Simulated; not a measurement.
# CH4BBrO, SMILES COBBr: a rigid scan of one bond length

Program: the Python package of the program (0.2.0).

The cells in order, each with its output:

In [1]:
```python
import warnings

import dft as az
import numpy as np
```

In [2]:
```python
warnings.simplefilter("ignore", az.DeckWarning)

geometry_ang = [
    ("C", (0.4087, 0.9429, 0.1519)),
    ("O", (0.8528, -0.3306, 0.0767)),
    ("B", (-0.318, -1.2532, 0.0037)),
    ("Br", (-0.9244, -1.8453, -1.7561)),
    ("H", (-0.2209, 1.2444, -0.7905)),
    ("H", (-0.2482, 1.1709, 1.058)),
    ("H", (1.2491, 1.6868, 0.1924)),
    ("H", (-0.7071, -1.673, 1.0081)),
]
geometry = az.Crystal.molecule()
for symbol, xyz in geometry_ang:
    geometry = geometry.atom(symbol, xyz)
```

In [3]:
```python
symbols = [site.symbol for site in geometry.cartesian_sites]
start = np.array([site.position_ang for site in geometry.cartesian_sites])
axis = (start[1] - start[0]) / np.linalg.norm(start[1] - start[0])
moving = [1, 2, 3, 7]
lengths, energies = [1.15, 1.24, 1.35, 1.49, 1.69, 2.03, 2.43, 2.97], []
for length in lengths:
    xyz = start.copy()
    xyz[moving] += (length - np.linalg.norm(start[1] - start[0])) * axis
    point = az.Crystal.molecule()
    for symbol, place in zip(symbols, xyz):
        point = point.atom(symbol, place.tolist())
    base = (
        point.calculation()
        .basis(gaussian="def2-SVP")  # the orbital basis, by name
        .functional("hf")
    )
    r = base.run(threads=1).report
    energies.append(r["free_energy_ev"])
    print(f"r = {length:6.3f} A  E = {energies[-1]:.5f} eV  <S^2> = {abs(r['mean_field']['state']['spin_squared']):.3f}")
```
```text
r =  1.150 A  E = -73789.14355 eV  <S^2> = 0.000
r =  1.240 A  E = -73790.45775 eV  <S^2> = 0.000
r =  1.350 A  E = -73791.05114 eV  <S^2> = 0.000
r =  1.490 A  E = -73790.93071 eV  <S^2> = 0.000
r =  1.690 A  E = -73790.03896 eV  <S^2> = 0.000
r =  2.030 A  E = -73788.15185 eV  <S^2> = 0.000
r =  2.430 A  E = -73786.27638 eV  <S^2> = 0.000
r =  2.970 A  E = -73784.51300 eV  <S^2> = 0.000
```

In [4]:
```python
print("energy above the lowest point (eV):", [round(e - min(energies), 3) for e in energies])
```
```text
energy above the lowest point (eV): [1.908, 0.593, 0.0, 0.12, 1.012, 2.899, 4.775, 6.538]
```

Total energies depend on the basis set; only differences at equal settings carry meaning. The rest of the molecule is held rigid at a force-field or estimated start geometry, and the basis set is modest; single-reference methods fail as a bond breaks. Hartree-Fock leaves correlation out, so bond, atomisation and ionisation energies come out well too low. The orbitals are restricted, so S² is zero by construction. Toward dissociation an unrestricted state can lie under the restricted one, by tenths of an eV for polar bonds under a functional and by 1 to 2 eV or more for others. Timing: 8.9 s on 1 thread of Intel(R) Xeon(R) Processor @ 2.30GHz, on a shared host, peak memory 0.27 GiB.
